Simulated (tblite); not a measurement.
# C2H5AlBN (SMILES B[C]1=C[NH][AlH]1) at GFN2-xTB

What is the energy change on altering one bond length of C2H5AlBN at GFN2-xTB? Input form: a Python script.

The calculation is run with tblite 0.8.0.

3 further runs of the same task are left out: 3 set aside as unsound or not needed.

**1. The system as given**

C2H5AlBN has 10 atoms, charge 0, and is taken as a singlet. SMILES: `B[C]1=C[NH][AlH]1`. The coordinates come from a PBE0-D4/def2-TZVP relaxation.

Bond lengths: B1–C2 1.492 Å, C2–C3 1.391 Å, C3–N4 1.360 Å, C2–Al5 1.916 Å, N4–Al5 1.853 Å, B1–H6 1.207 Å, B1–H7 1.201 Å, C3–H8 1.094 Å, N4–H9 1.004 Å, Al5–H10 1.581 Å. Some angles: B1–C2–C3 124.0°, B1–C2–Al5 153.2°, C3–C2–Al5 82.9°, C2–C3–N4 115.0°, C3–N4–Al5 86.1°, C2–Al5–N4 76.0°, C2–B1–H6 119.4°, C2–B1–H7 122.5°, C2–C3–H8 124.7°, N4–C3–H8 120.3°.

**2. Energy and one-electron properties at GFN2-xTB**

The input, run.py:

```python
import json
import numpy as np
from tblite.interface import Calculator

symbols = ["B", "C", "C", "N", "Al", "H", "H", "H", "H", "H"]
numbers = np.array([5, 6, 6, 7, 13, 1, 1, 1, 1, 1])
positions = np.array([  # bohr
    [-2.367827, 1.089805, -2.680954],
    [-0.271743, 0.458826, -0.904801],
    [-0.595264, -0.890628, 1.327155],
    [1.551276, -1.272731, 2.688702],
    [3.190803, 0.500588, 0.152123],
    [-4.489422, 0.410071, -2.195295],
    [-2.033723, 2.258979, -4.596948],
    [-2.405621, -1.623653, 2.006322],
    [1.496663, -2.228743, 4.326906],
    [6.081895, 1.200921, -0.117541],
])

xtb = Calculator("GFN2-xTB", numbers, positions, charge=0, uhf=0)
xtb.set("verbosity", 0)
xtb.add("bond-orders")
xtb.add("molecular-multipoles")
res = xtb.singlepoint()

thr = 0.1
print(f"Energy: {res.get('energy') * 627.5095:.8f} kcal/mol")
eps = np.atleast_2d(res.get("orbital-energies")) * 27.211386
occ = np.atleast_2d(res.get("orbital-occupations"))
filled = occ.sum(axis=0) if eps.shape[0] == 1 else occ[0]
homo = np.nonzero(filled > 0.5)[0].max()
print("  MO   occupation   energy/eV")
for i in range(max(0, homo - 4), min(eps.shape[1], homo + 5)):
    print(f"{i + 1:4d} {filled[i]:10.4f} {eps[0, i]:12.4f}")
mu = res.get("dipole") * 2.541746
print(f"|mu|: {np.linalg.norm(mu):.4f} D, components " + " ".join(f"{c:.4f}" for c in mu))
q = res.get("charges")
print("atom     charge    atomic energy/Eh")
for i, (s, e) in enumerate(zip(symbols, res.get("energies"))):
    print(f"{s:<2}{i + 1:<3} {q[i]:9.4f} {e:14.6f}")
bo = res.get("bond-orders")
bo = bo[..., 0] if bo.ndim == 3 else bo
print("Bond orders above {}:".format(thr))
for i in range(len(symbols)):
    for k in range(i):
        if bo[i, k] > thr:
            print(f"  {symbols[k]}{k + 1}-{symbols[i]}{i + 1}  {bo[i, k]:.3f}")
print("traceless quadrupole (xx xy yy xz yz zz, e bohr^2):", np.round(res.get("quadrupole"), 4))
out = {k: np.asarray(res.get(k)).tolist() for k in ("energy", "gradient", "charges", "dipole", "orbital-energies", "orbital-occupations", "bond-orders", "energies", "quadrupole")}
out.update(symbols=symbols, positions=(positions * 0.529177210903).tolist())
json.dump(out, open("results.json", "w"))
```

The run is started by

```
$ python run.py
```

What it wrote:

```text
Energy: -7533.60341341 kcal/mol
  MO   occupation   energy/eV
   8     2.0000     -12.0367
   9     2.0000     -11.3155
  10     2.0000     -10.8221
  11     2.0000     -10.0035
  12     2.0000      -9.8613
  13     0.0000      -6.8572
  14     0.0000      -6.4801
  15     0.0000      -5.4845
  16     0.0000      -4.9488
|mu|: 2.7576 D, components 0.5423 -1.2746 2.3844
atom     charge    atomic energy/Eh
B 1      0.2144      -1.244121
C 2     -0.1945      -2.089887
C 3      0.0687      -2.133002
N 4     -0.2855      -2.945824
Al5      0.3735      -1.090326
H 6     -0.1162      -0.517900
H 7     -0.1116      -0.517351
H 8      0.0365      -0.491008
H 9      0.1563      -0.463998
H 10    -0.1417      -0.512142
Bond orders above 0.1:
  B1-C2  1.156
  C2-C3  1.467
  C2-N4  0.140
  C3-N4  1.277
  C2-Al5  1.076
  C3-Al5  0.175
  N4-Al5  0.956
  B1-H6  0.963
  B1-H7  0.966
  C3-H8  0.954
  N4-H9  0.939
  Al5-H10  0.884
traceless quadrupole (xx xy yy xz yz zz, e bohr^2): [-6.0373  1.0809  4.1044 -5.3997 -1.0901  1.933 ]
```

Run time: 0.1 s. Hardware: 1 thread of Intel Xeon 6975P-C (Granite Rapids), shared host.

Atomic charges (e):

```tsv
atom	Mulliken
B1	+0.214
C2	-0.194
C3	+0.069
N4	-0.285
Al5	+0.373
H6	-0.116
H7	-0.112
H8	+0.037
H9	+0.156
H10	-0.142
```

**3. The distorted shape: the polarisability at GFN2-xTB**

The input, script.py:

```python
# GFN2-xTB finite-field polarizability
import json
import numpy as np
from tblite.interface import Calculator
from tblite.library import ffi
from tblite.interface import symbols_to_numbers

geometry = """
B     -1.253000     0.576700    -1.418700
C     -0.143800     0.242800    -0.478800
C     -0.315000    -0.471300     0.702300
N      0.820900    -0.673500     1.422800
Al     1.688500     0.264900     0.080500
H     -2.375700     0.217000    -1.161700
H     -1.076200     1.195400    -2.432600
H     -1.273000    -0.859200     1.061700
H      0.792000    -1.179400     2.289700
H      3.371717     0.672639    -0.076501
"""
lines = [l.split() for l in geometry.strip().splitlines()]
symbols = [l[0] for l in lines]
numbers = np.array(symbols_to_numbers(symbols))
positions = np.array([l[1:4] for l in lines], float) / 0.529177210903

def dipole(field):
    calc = Calculator("GFN2-xTB", numbers, positions, charge=0, uhf=0)
    calc.set("verbosity", 0)
    calc.set("accuracy", 0.01)
    calc.set("mixer-damping", 0.6)
    calc.add("electric-field", ffi.new("double[3]", list(field)))
    return calc.singlepoint()

F = 0.002  # field step, atomic units
sp = dipole([0.0, 0.0, 0.0])
alpha = np.array([(dipole(F * v).get('dipole') - dipole(-F * v).get('dipole')) / (2 * F) for v in np.eye(3)])
print(f"E = {sp.get('energy'):.8f} Eh")
print("polarizability tensor (bohr^3)")
for row in alpha:
    print("".join(f"{v:12.4f}" for v in row))
w = np.linalg.eigvalsh((alpha + alpha.T) / 2)
print("principal values", np.round(w, 3), " isotropic %.3f" % w.mean())
out = {k: np.asarray(sp.get(k)).tolist() for k in ("energy", "gradient", "charges", "dipole", "orbital-energies", "orbital-occupations")}
out.update(symbols=symbols, positions=(positions * 0.529177210903).tolist(), alpha=alpha.tolist())
json.dump(out, open("results.json", "w"))
```

The run is started by

```
$ python script.py
```

What it wrote:

```text
E = -11.99979361 Eh
polarizability tensor (bohr^3)
     83.9765      3.2360     13.4266
      3.2384     35.4132    -15.9132
     13.4203    -15.9123     57.5524
principal values [25.616 61.518 89.809]  isotropic 58.981
```

Wall time 0.12 s (1 thread of Intel Xeon 6975P-C (Granite Rapids), shared host).

**4. Results**

Level: GFN2-xTB.

| quantity | value |
| --- | --- |
| first shape: total energy | -12.00556 Eh |
| first shape: dipole moment | 2.76 D |
| first shape: HOMO energy | -9.86 eV |
| first shape: LUMO energy | -6.86 eV |
| first shape: HOMO–LUMO gap | 3.00 eV |
| first shape: largest force on an atom | 1.396 eV/Å |
| distorted shape: total energy | -11.99979 Eh |
| distorted shape: dipole moment | 2.80 D |
| distorted shape: HOMO energy | -9.93 eV |
| distorted shape: LUMO energy | -6.95 eV |
| distorted shape: HOMO–LUMO gap | 2.98 eV |
| distorted shape: largest force on an atom | 2.305 eV/Å |
| distorted shape: mean static polarisability | 59.0 bohr³ |
| energy change with the Al5–H10 bond stretched from 1.581 to 1.739 Å | 0.157 eV |

In words: With the Al5–H10 bond stretched from 1.581 to 1.739 Å the energy rises by 0.16 eV (3.6 kcal/mol). The first shape isn't relaxed at this level, so the change isn't measured from a minimum. The largest force (first shape) is 1.40 eV/Å: the shape isn't a stationary point for this species at this level. Mulliken charges (first shape) run from -0.29 on N4 to +0.37 on Al5.
